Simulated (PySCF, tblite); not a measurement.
# C₇H₁₄BN: geometry, infrared bands and NMR shifts

What infrared bands and NMR shifts should C₇H₁₄BN (`NBC1(C2CCC2)CC1`) show?

Computed with tblite 0.8.0 and PySCF 2.14.0, with density-fitted response routines of our own, on a single molecule in the gas phase. Atoms are numbered from 0 throughout.

### 1 The starting structure

23 atoms, charge 0, multiplicity 1; geometry from: force field or distance geometry start.

Bonds of the start (Å): N0–B1 1.52, B1–C2 1.58, C2–C3 1.50, C3–C4 1.55, C4–C5 1.54, C5–C6 1.54, C2–C7 1.50, C7–C8 1.54, C8–C2 1.53, C6–C3 1.48, N0–H9 1.06, N0–H10 1.05, B1–H11 1.18, C3–H12 1.10, C4–H13 1.09, C4–H14 1.09, C5–H15 1.11, C5–H16 1.08, C6–H17 1.11, C6–H18 1.11, C7–H19 1.09, C7–H20 1.11, C8–H21 1.11, C8–H22 1.11.

### 2 Geometry optimisation with GFN2-xTB

What the job is given:

```
{"job": {"kind": "relax", "xc": "GFN2-xTB", "basis": "xTB"}, "charge": 0, "multiplicity": 1}
N      2.748200    -0.902300     1.067500
B      1.721100    -0.845500    -0.046000
C      0.630900     0.285800    -0.198000
C     -0.705400    -0.244900    -0.612300
C     -1.186400    -1.239600     0.478200
C     -2.598700    -0.824500     0.021600
C     -1.937300     0.528400    -0.319000
C      0.756100     1.552500     0.587000
C      1.156700     1.538400    -0.897000
H      3.244900     0.030300     1.159100
H      3.468100    -1.626600     0.843300
H      1.557000    -1.824400    -0.688800
H     -0.635300    -0.718800    -1.598200
H     -0.885300    -2.248900     0.185000
H     -0.991400    -0.900800     1.492300
H     -3.315200    -0.774300     0.864100
H     -2.887300    -1.405500    -0.844700
H     -2.454600     1.017500    -1.166000
H     -1.938400     1.210400     0.552500
H     -0.142300     2.092200     0.882900
H      1.644800     1.740700     1.216600
H      2.245200     1.502000    -1.098000
H      0.499700     2.084900    -1.599300
```

Run with:

```bash
OMP_NUM_THREADS=1 python probes_run.py task.json out
```

This one command runs all jobs of the session in turn.

The log of the run:

```text
step      E/eV     max force
  0    -713.49138    3.359
  1    -714.07162    2.382
  2    -714.39591    1.465
  3    -714.51445    0.828
  4    -714.63998    0.693
  5    -714.69443    0.747
  6    -714.73927    0.526
  7    -714.76137    0.367
  8    -714.77681    0.330
  9    -714.78689    0.172
 10    -714.79285    0.187
 11    -714.79750    0.138
 12    -714.80207    0.147
 13    -714.80656    0.160
 14    -714.81064    0.153
 15    -714.81486    0.142
 16    -714.81916    0.155
 17    -714.82339    0.156
 18    -714.82761    0.134
 19    -714.83199    0.150
 20    -714.83646    0.175
 21    -714.84080    0.161
 22    -714.84492    0.175
 23    -714.84889    0.147
 24    -714.85279    0.128
 25    -714.85642    0.127
 26    -714.85959    0.133
 27    -714.86235    0.126
 28    -714.86478    0.112
 29    -714.86681    0.140
 30    -714.86840    0.111
 31    -714.86963    0.079
 32    -714.87067    0.078
 33    -714.87161    0.076
 34    -714.87248    0.059
 35    -714.87330    0.058
 36    -714.87414    0.060
 37    -714.87503    0.064
 38    -714.87590    0.070
 39    -714.87663    0.054
 40    -714.87725    0.050
 41    -714.87784    0.047
 42    -714.87839    0.062
 43    -714.87893    0.062
 44    -714.87949    0.047
 45    -714.88007    0.054
 46    -714.88059    0.041
 47    -714.88103    0.040
 48    -714.88139    0.040
 49    -714.88176    0.045
 50    -714.88222    0.048
 51    -714.88279    0.048
 52    -714.88345    0.055
 53    -714.88419    0.069
 54    -714.88505    0.076
 55    -714.88611    0.081
 56    -714.88742    0.096
 57    -714.88911    0.118
 58    -714.89066    0.114
 59    -714.89299    0.149
 60    -714.89562    0.125
 61    -714.89988    0.118
 62    -714.90158    0.120
 63    -714.90378    0.139
 64    -714.90595    0.118
 65    -714.90953    0.119
 66    -714.91270    0.112
 67    -714.91594    0.125
 68    -714.91782    0.109
 69    -714.91952    0.119
 70    -714.92135    0.094
 71    -714.92339    0.058
 72    -714.92391    0.066
 73    -714.92461    0.071
 74    -714.92558    0.065
 75    -714.92647    0.059
 76    -714.92741    0.069
 77    -714.92804    0.056
 78    -714.92843    0.041
 79    -714.92871    0.067
 80    -714.92905    0.048
 81    -714.92965    0.035
 82    -714.93002    0.050
 83    -714.93051    0.053
 84    -714.93082    0.030
 85    -714.93105    0.026
 86    -714.93120    0.021
 87    -714.93134    0.022
 88    -714.93147    0.023
 89    -714.93158    0.022
 90    -714.93169    0.023
 91    -714.93179    0.021
 92    -714.93189    0.020
 93    -714.93198    0.018
 94    -714.93205    0.019
 95    -714.93213    0.022
 96    -714.93223    0.020
 97    -714.93234    0.021
 98    -714.93245    0.022
 99    -714.93255    0.022
100    -714.93266    0.024
101    -714.93281    0.024
102    -714.93298    0.024
103    -714.93315    0.023
104    -714.93329    0.024
105    -714.93344    0.023
106    -714.93364    0.026
107    -714.93388    0.031
108    -714.93410    0.031
109    -714.93428    0.027
110    -714.93445    0.029
111    -714.93467    0.032
112    -714.93495    0.047
113    -714.93526    0.037
114    -714.93557    0.037
115    -714.93587    0.041
116    -714.93625    0.043
117    -714.93677    0.073
118    -714.93736    0.057
119    -714.93783    0.050
120    -714.93793    0.071
121    -714.93826    0.070
122    -714.93853    0.046
123    -714.93880    0.026
124    -714.93919    0.046
125    -714.93938    0.052
126    -714.93954    0.036
127    -714.93986    0.026
128    -714.94010    0.027
129    -714.94031    0.025
130    -714.94046    0.030
131    -714.94060    0.025
132    -714.94072    0.020
133    -714.94083    0.027
134    -714.94093    0.022
135    -714.94102    0.024
136    -714.94109    0.023
137    -714.94115    0.018
138    -714.94121    0.021
139    -714.94127    0.018
140    -714.94135    0.017
141    -714.94143    0.016
142    -714.94151    0.015
143    -714.94158    0.021
144    -714.94165    0.018
145    -714.94171    0.017
146    -714.94176    0.018
147    -714.94181    0.016
148    -714.94187    0.016
149    -714.94194    0.017
150    -714.94200    0.016
151    -714.94205    0.016
152    -714.94209    0.015
153    -714.94213    0.013
154    -714.94218    0.016
155    -714.94225    0.023
156    -714.94233    0.027
157    -714.94243    0.026
158    -714.94253    0.023
159    -714.94265    0.026
160    -714.94279    0.028
161    -714.94294    0.023
162    -714.94308    0.022
163    -714.94318    0.018
164    -714.94325    0.021
165    -714.94332    0.018
166    -714.94340    0.018
167    -714.94349    0.020
168    -714.94358    0.018
169    -714.94366    0.016
170    -714.94371    0.013
171    -714.94375    0.013
172    -714.94378    0.009
```

Along the way: (not every step is listed)

```csv
step,energy from step 0 (eV),largest force (eV/Å)
0,0.0000,3.3587
1,-0.5802,2.3822
2,-0.9045,1.4650
3,-1.0231,0.8282
4,-1.1486,0.6930
5,-1.2030,0.7473
6,-1.2479,0.5264
7,-1.2700,0.3666
8,-1.2854,0.3304
23,-1.3575,0.1467
38,-1.3845,0.0702
53,-1.3928,0.0685
68,-1.4264,0.1093
83,-1.4391,0.0528
98,-1.4411,0.0225
113,-1.4439,0.0368
128,-1.4487,0.0266
143,-1.4502,0.0207
158,-1.4511,0.0232
167,-1.4521,0.0196
168,-1.4522,0.0185
169,-1.4523,0.0160
170,-1.4523,0.0130
171,-1.4524,0.0126
172,-1.4524,0.0094
```

Close pairs (by a distance rule), those that changed most:

```csv
bond,before (Å),after (Å),change (Å)
N0–B1,1.516,1.382,-0.134
C3–C6,1.484,1.543,+0.059
N0–H9,1.061,1.007,-0.054
C7–C8,1.537,1.489,-0.048
N0–H10,1.046,1.005,-0.040
C8–H21,1.108,1.080,-0.027
C8–H22,1.106,1.080,-0.026
C7–H20,1.105,1.080,-0.025
```

The final coordinates are the input of the step that follows.

### 3 Harmonic vibrations with GFN2-xTB

What the job is given:

```
{"job": {"kind": "ir", "xc": "GFN2-xTB", "basis": "xTB"}, "charge": 0, "multiplicity": 1}
N      3.147130    -0.563789     0.367284
B      1.873366    -0.937347    -0.018370
C      0.714968     0.126402    -0.111056
C     -0.624214    -0.430767    -0.558496
C     -1.410188    -1.249273     0.486121
C     -2.698059    -0.535387     0.053810
C     -1.857463     0.480318    -0.732868
C      0.703017     1.262880     0.890046
C      1.048509     1.543096    -0.530965
H      3.403787     0.380951     0.602487
H      3.919360    -1.203039     0.443692
H      1.681178    -2.066375    -0.273780
H     -0.462321    -1.017914    -1.465858
H     -1.390833    -2.330189     0.366647
H     -1.112139    -1.002444     1.503090
H     -3.311418    -0.127749     0.855787
H     -3.325239    -1.149914    -0.588786
H     -2.167088     0.660714    -1.761249
H     -1.778246     1.436730    -0.222083
H     -0.247396     1.606510     1.269779
H      1.487717     1.296224     1.632066
H      2.072303     1.777312    -0.784736
H      0.328519     2.070033    -1.139544
```

The log of the run:

```text
mode    cm-1     km/mol
  1      65.9      1.28
  2      80.9      0.74
  3      92.2      3.35
  4     155.7      1.61
  5     221.8      0.77
  6     247.2      0.16
  7     292.7      0.21
  8     347.2      0.31
  9     426.4      0.05
 10     497.7      0.32
 11     579.2     19.84
 12     613.5    125.09
 13     623.2     67.49
 14     737.1      0.98
 15     795.0      0.83
 16     814.7     31.51
 17     817.6      6.48
 18     824.9      0.97
 19     868.0      4.86
 20     901.8     14.52
 21     921.0      1.55
 22     939.7      1.84
 23     995.3      0.31
 24     998.2     19.77
 25    1034.0      1.03
 26    1043.5      1.99
 27    1059.5      3.15
 28    1060.1      2.43
 29    1073.6     28.77
 30    1084.7     24.68
 31    1115.8     15.94
 32    1125.7     20.47
 33    1151.7      0.10
 34    1186.5      0.13
 35    1199.6      0.02
 36    1215.1      8.62
 37    1239.2      0.18
 38    1252.3      0.38
 39    1255.7      0.82
 40    1263.7      0.43
 41    1336.3      1.87
 42    1353.3      4.63
 43    1381.6    170.10
 44    1448.2      1.11
 45    1478.2      0.44
 46    1481.6      0.08
 47    1495.5      0.23
 48    1502.4      0.21
 49    1547.9    104.65
 50    2609.7    167.00
 51    2946.5     36.74
 52    2987.4     13.80
 53    2996.4     45.69
 54    3006.6     52.11
 55    3017.2     76.42
 56    3017.7     39.58
 57    3023.5     84.64
 58    3067.8     15.71
 59    3076.1     39.19
 60    3082.8     39.81
 61    3091.5     66.98
 62    3481.2      0.90
 63    3521.5      0.50
```

The strongest bands and the atoms that carry them (share of the mass-weighted mode):

```csv
cm⁻¹,km/mol,atoms
614,125.1,"H9 30 %, N0 11 %, B1 11 %, H10 11 %"
623,67.5,"H9 29 %, B1 13 %"
1382,170.1,"B1 49 %, C2 13 %, N0 11 %"
1548,104.7,"H9 39 %, H10 37 %, N0 18 %"
2610,167.0,H11 92 %
3017,76.4,"H14 47 %, H16 27 %, H18 10 %"
3024,84.6,"H18 72 %, H16 12 %"
3092,67.0,"H22 39 %, H19 36 %"
```

### 4 Shielding tensors: PBE0/pcSseg-1

Settings changed since step 3:

```diff
@@ -1,2 +1,2 @@
-{"job": {"kind": "ir", "xc": "GFN2-xTB", "basis": "xTB"}, "charge": 0, "multiplicity": 1}
+{"job": {"kind": "nmr", "xc": "PBE0", "basis": "pcSseg-1"}, "charge": 0, "multiplicity": 1}
 N      3.147130    -0.563789     0.367284
```

With the program's defaults for keys left out, this is: GIAO PBE0/pcSseg-1 NMR shielding, non-relativistic, gas phase.

The log of the run:

```text
coarse grid: 18432 points
cycle   1  E = -354.1623148896  dE =  1.239e+00  |g| = 5.160e-01  |ddm| = 4.220e+00
cycle   2  E = -354.1476982730  dE =  1.462e-02  |g| = 5.956e-01  |ddm| = 1.080e+00
cycle   3  E = -354.2348847860  dE = -8.719e-02  |g| = 5.869e-02  |ddm| = 6.152e-01
cycle   4  E = -354.2355801213  dE = -6.953e-04  |g| = 2.145e-02  |ddm| = 7.084e-02
cycle   5  E = -354.2356836005  dE = -1.035e-04  |g| = 6.508e-03  |ddm| = 2.084e-02
cycle   6  E = -354.2356922131  dE = -8.613e-06  |g| = 1.606e-03  |ddm| = 6.278e-03
final grid: 175864 points
cycle   7  E = -354.2880251782  dE = -8.193e-05  |g| = 1.151e-02  |ddm| = 4.933e-02
cycle   8  E = -354.2880087620  dE =  1.642e-05  |g| = 1.428e-02  |ddm| = 2.439e-02
cycle   9  E = -354.2880589646  dE = -5.020e-05  |g| = 6.801e-04  |ddm| = 1.349e-02
cycle  10  E = -354.2880590629  dE = -9.831e-08  |g| = 2.602e-04  |ddm| = 9.299e-04
cycle  11  E = -354.2880590778  dE = -1.493e-08  |g| = 6.867e-05  |ddm| = 2.530e-04
cycle  12  E = -354.2880590788  dE = -9.630e-10  |g| = 2.058e-05  |ddm| = 7.686e-05
converged SCF energy = -354.2880590788

GIAO shielding tensors (ppm)
atom      isotropic    diamagn.    paramagn.     s11        s22        s33       span
  0 N      164.298     316.776    -152.478     66.208    203.714    222.972    156.763
  1 B       57.676     195.828    -138.152     10.650     47.475    114.903    104.252
  2 C      170.817     252.349     -81.532    119.841    176.003    216.605     96.764
  3 C      148.118     243.925     -95.807    126.286    156.848    161.220     34.934
  4 C      158.082     249.477     -91.394    143.935    149.241    181.071     37.136
  5 C      170.598     253.761     -83.163    161.518    169.295    180.981     19.463
  6 C      167.401     250.212     -82.810    149.557    168.810    183.836     34.278
  7 C      176.293     252.475     -76.182    150.565    173.402    204.913     54.349
  8 C      173.679     253.927     -80.248    148.877    172.967    199.192     50.315
  9 H       28.416      32.635      -4.219     22.518     29.316     33.415     10.898
 10 H       27.765      28.718      -0.953     22.511     23.964     36.820     14.309
 11 H       26.476      31.829      -5.354     24.411     25.008     30.008      5.597
 12 H       28.627      33.264      -4.637     24.428     28.721     32.732      8.305
 13 H       29.398      31.411      -2.013     25.485     27.057     35.652     10.167
 14 H       30.110      32.511      -2.401     26.945     30.099     33.285      6.341
 15 H       30.115      30.025       0.091     25.983     27.070     37.294     11.311
 16 H       29.796      30.337      -0.541     26.510     26.788     36.091      9.581
 17 H       30.138      31.183      -1.045     25.618     27.642     37.153     11.535
 18 H       30.514      32.833      -2.319     26.142     32.144     33.258      7.116
 19 H       31.038      33.228      -2.191     24.723     29.574     38.817     14.095
 20 H       31.499      33.561      -2.061     25.129     28.944     40.426     15.297
 21 H       31.474      33.404      -1.930     25.096     28.663     40.663     15.567
 22 H       31.286      33.048      -1.761     24.355     30.516     38.988     14.633
```

It took 98 s on 1 thread of Arm Neoverse N1, shared host; peak memory 1.1 GiB.

The references, computed at this level on geometries of the same kind, shield at (ppm): ¹H TMS 31.72, ¹³C TMS 186.9, ¹⁵N NH3 267.7, ¹¹B BF3·OEt2 100.1. Their shielding less the atom's gives the shift. The references are single molecules in the gas phase, so shifts against H2O, NH3, PH3, H3PO4 or CFCl3 are not on the usual liquid scales and can be off by tens of ppm. Atoms listed in one row are averaged.

```csv
atoms,environment,σ (ppm),δ (ppm),δ scaled to CDCl3
C3,sp3 CH in a ring,148.1,38.8,36.0
"C4, C6",sp3 CH2 in a ring,162.7,24.2,21.7
C5,sp3 CH2 in a ring,170.6,16.3,14.0
C2,three-membered-ring carbon,170.8,16.1,13.8
"C7, C8",three-membered-ring carbon,175.0,11.9,9.7
H11,"hydrogen on a boron bonded to C, N",26.48,5.24,–
"H9, H10",hydrogen on a nitrogen bonded to B,28.09,3.63,–
H12,hydrogen on an sp3 CH in a ring,28.63,3.09,3.02
"H13, H17",hydrogen on an sp3 CH2 in a ring,29.77,1.95,1.94
H16,hydrogen on an sp3 CH2 in a ring,29.80,1.92,1.92
H15,hydrogen on an sp3 CH2 in a ring,30.12,1.60,1.62
"H14, H18",hydrogen on an sp3 CH2 in a ring,30.31,1.40,1.43
"H19, H22",hydrogen on a three-membered-ring carbon,31.16,0.55,0.63
"H20, H21",hydrogen on a three-membered-ring carbon,31.49,0.23,0.32
N0,"nitrogen bonded to B, 2 H",164.3,103.4,–
B1,"boron bonded to C, N, H",57.7,42.4,–
```

The scaled column applies a straight-line fit of computed shieldings to shifts measured in CDCl3 (root-mean-square error 0.16 ppm for H, 1.9 ppm for C).

The run also stored atomic charges by several schemes (e):

```csv
atoms,Mulliken,IAO,Hirshfeld,ESP fit
N0,-0.44,-0.53,-0.23,-0.95
B1,0.38,0.11,0.13,0.52
C2,-0.46,-0.12,-0.06,-0.41
C3,-0.26,-0.10,-0.02,0.50
"C4, C6",-0.15,-0.27,-0.07,-0.22
C5,-0.22,-0.26,-0.07,-0.13
"C7, C8",-0.17,-0.28,-0.09,-0.31
```

Mayer bond orders: N0–B1 1.38, B1–C2 0.91, C2–C3 1.02, C3–C4 1.01, C4–C5 1.05, C5–C6 1.04, C2–C7 0.93, C7–C8 0.98, C8–C2 0.94, C6–C3 1.02.

Ring of atoms C2, C7, C8: NICS(0) -44.9, NICS(1) -9.0, NICS(1)zz -26.9 ppm (means of both faces).

In rings of three or four atoms NICS is ruled by the nearby σ bonds, so it says little on aromaticity.

Ring of atoms C3, C4, C5, C6: NICS(0) -0.8, NICS(1) -0.8, NICS(1)zz 3.9 ppm (means of both faces).

The fields below are evaluated on a grid from the run's orbitals.

Frontier orbitals at PBE0/pcSseg-1, with the share of their density that lies nearest to each atom:

```csv
orbital,energy (eV),lies on
HOMO,-7.34,"C2 23 %; C4, C7, C8 about 10 % each; N0 11 %"
LUMO,0.63,B1 42 %; H11 15 %; N0 12 %
```

ELF in a plane through or near 7 of the atoms.

Ten even steps from '0' (0.00) to '9' (1.00):
```
0000000000000000000000000000
0000000000000000000000000000
0000000000000000000000000000
0000000004883000462000000000
0000010008999004998100000000
0000785008999104998100000000
0004999425996002673027710000
0002899671353025642389960000
0000146484287555844699970000
0000048763883752525589840000
0000168500443576858853100000
0000034000477424722630000000
0000000179543301797310000000
0000000699725711897200000000
0000000588558930485100000000
0000000022136720021000000000
0000000000001100000000000000
0000000000000000000000000000
0000000000000000000000000000
0000000000000000000000000000
```
The map spans 12.8 Å across and 9.7 Å up, centred on the molecule. Atoms in the plane (x, y in Å): B1 (-1.8, 1.1), C2 (-0.7, -0.1), C3 (0.7, 0.3), C6 (1.9, -0.7), C8 (-1.1, -1.5), H10 (-3.8, 1.5), H16 (3.5, 0.8).

log10 of the density (e/Å³) in the same plane.

Ten even steps from ' ' (-4.0) to '@' (1.1):
```
                                                        
                    ..                                  
              ....::::::::......::::::..                
            ..::::--====--::::----==--::..              
      ..::------==++**++++==--==++++++==::::..          
    ..::==++++++++**####**====++****++==----::..        
    ::--++######**######**++++**####**++++++==--::      
    ::==++##%%%%%%##@@##**++**######******##++==::..    
    ..--++**%%@@%%##%%########%%%%######%%%%**==--..    
    ..--==**##%%######%%%%%%%%@@%%####%%%%##**==--..    
      ::==++****++++##%%@@%%####%%%%%%####**==--::..    
      ..--==++++++++##%%%%##**####@@%%##**++--::..      
        ..::--==**##%%@@%%##++**##%%##**++==::..        
          ..--++**##%%@@%%##++++**##**++==--::          
          ..::==++****####**++==++++++==--::            
            ::--====++++**++==----==----::..            
              ..::------====--::::::....                
                ....::::::::....                        
                                                        
                                                        
```
The map spans 12.8 Å across and 9.7 Å up, centred on the molecule. Atoms in the plane (x, y in Å): B1 (-1.8, 1.1), C2 (-0.7, -0.1), C3 (0.7, 0.3), C6 (1.9, -0.7), C8 (-1.1, -1.5), H10 (-3.8, 1.5), H16 (3.5, 0.8).

On the surface of density 0.002 e/bohr³ the electrostatic potential runs from -0.57 V near N0 to 1.63 V near H9.

### 5 Results

| quantity | value |
| --- | --- |
| strongest single infrared mode (GFN2-xTB) | 1382 cm⁻¹, 170 km/mol |
| zero-point energy (GFN2-xTB) | 126.0 kcal/mol |
| ¹³C shifts against TMS (PBE0/pcSseg-1, means over atoms taken as alike) | 38.8, 24.2, 16.3, 16.1, 11.9 ppm |
| ¹H shifts against TMS (PBE0/pcSseg-1, means over atoms taken as alike) | 5.24, 3.63, 3.09, 1.95, 1.92, 1.60, 1.40, 0.55, 0.23 ppm |
| ¹⁵N shifts against NH3 (PBE0/pcSseg-1) | 103.4 ppm |
| ¹¹B shifts against BF3·OEt2 (PBE0/pcSseg-1) | 42.4 ppm |
| surface potential, least and greatest | -0.57 V and 1.63 V |

The optimisation took 172 steps and gained 1.452 eV; among the close pairs (by a distance rule), N0–B1 changed most, from 1.516 to 1.382 Å. No mode is imaginary among the 63: a minimum at this level. The strongest single mode, at 1382 cm⁻¹, has its largest shares on B1, C2 and N0 (the list is cut at 3 atoms). GFN2-xTB is a fitted tight-binding method: band positions and strengths are rough. Its intensities can rank the bands wrongly. At PBE0/pcSseg-1: The widest tensor belongs to N0: span 157 ppm, with a paramagnetic part of -152 ppm.
